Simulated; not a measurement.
A first try at vertical spin-state energies of ClF₂GeHO, SMILES [OH][Ge]([F])([F])[Cl], using the program, Python API.

The script, `spin_clf2geho.py`:
```python
"""Gap between spin states of ClF2GeHO at one geometry."""

import warnings

import dft as az

BASIS = "def2-TZVP"
LEVEL = "mp2"


def main() -> None:
    warnings.simplefilter("ignore", az.DeckWarning)

    geometry_ang = [
        ("O", [-0.9043, 0.531, 0.9717]),
        ("Ge", [0.2055, -0.03, -0.2602]),
        ("F", [1.5763, -0.7079, 0.5384]),
        ("F", [-0.4856, -1.2537, -1.2437]),
        ("Cl", [0.8402, 1.604, -1.5452]),
        ("H", [-1.19, -0.2075, 1.4928]),
    ]
    mol = az.Crystal.molecule()
    for symbol, xyz in geometry_ang:
        mol = mol.atom(symbol, xyz)

    job = mol.calculation().basis(gaussian=BASIS).correlation(LEVEL)
    found = {}
    for unpaired in [0, 2]:
        summary = job.spin("collinear", total=unpaired).report
        s = unpaired / 2
        found[unpaired] = summary["free_energy_ev"]
        print(f"2S+1 = {unpaired + 1}: E = {found[unpaired]:.5f} eV, <S^2> = {abs(summary['mean_field']['state']['spin_squared']):.3f} (pure state {s * (s + 1):.2f})")
    lowest = min(found, key=found.get)
    for unpaired, e in found.items():
        print(f"multiplicity {unpaired + 1}: {23.060548 * (e - found[lowest]):.1f} kcal/mol above the lowest")


if __name__ == "__main__":
    main()
```

Output of `python spin_clf2geho.py`:
```text
Traceback (most recent call last):
  File "spin_clf2geho.py", line 39, in <module>
    main()
    ~~~~^^
  File "spin_clf2geho.py", line 29, in main
    summary = job.spin("collinear", total=unpaired).report
              ^^^^^^^^^^^^^^^^^^^^^^^^^^^^^^^^^^^^^^^^^^^^
AttributeError: 'Calculation' object has no attribute 'report'
```

What is wrong, and how is it mended?

The fault: the calculation is never run. The change:

```diff
--- before
+++ after
@@ -28,3 +28,3 @@
     for unpaired in [0, 2]:
-        summary = job.spin("collinear", total=unpaired).report
+        summary = job.spin("collinear", total=unpaired).run(threads=1).report
         s = unpaired / 2
```

With that change:

```console
$ python spin_clf2geho.py
2S+1 = 1: E = -76481.68856 eV, <S^2> = 0.000 (pure state 0.00)
2S+1 = 3: E = -76474.73543 eV, <S^2> = 2.016 (pure state 2.00)
multiplicity 1: 0.0 kcal/mol above the lowest
multiplicity 3: 160.3 kcal/mol above the lowest
```

Reading the output:
- Total energies depend on the basis set; only differences at equal settings carry meaning.
- The geometry is a force-field or estimated start, not a minimum of this method, and the basis set is short of its limit. All parts are taken at fixed geometry, without zero-point energy.
- S² is that of the Hartree-Fock reference.
- Run time: 3.2 min on 1 thread of Arm Neoverse V1, on a shared host, peak memory 0.65 GiB.

(Lines on the test bed's own set-up are left out of the output.)
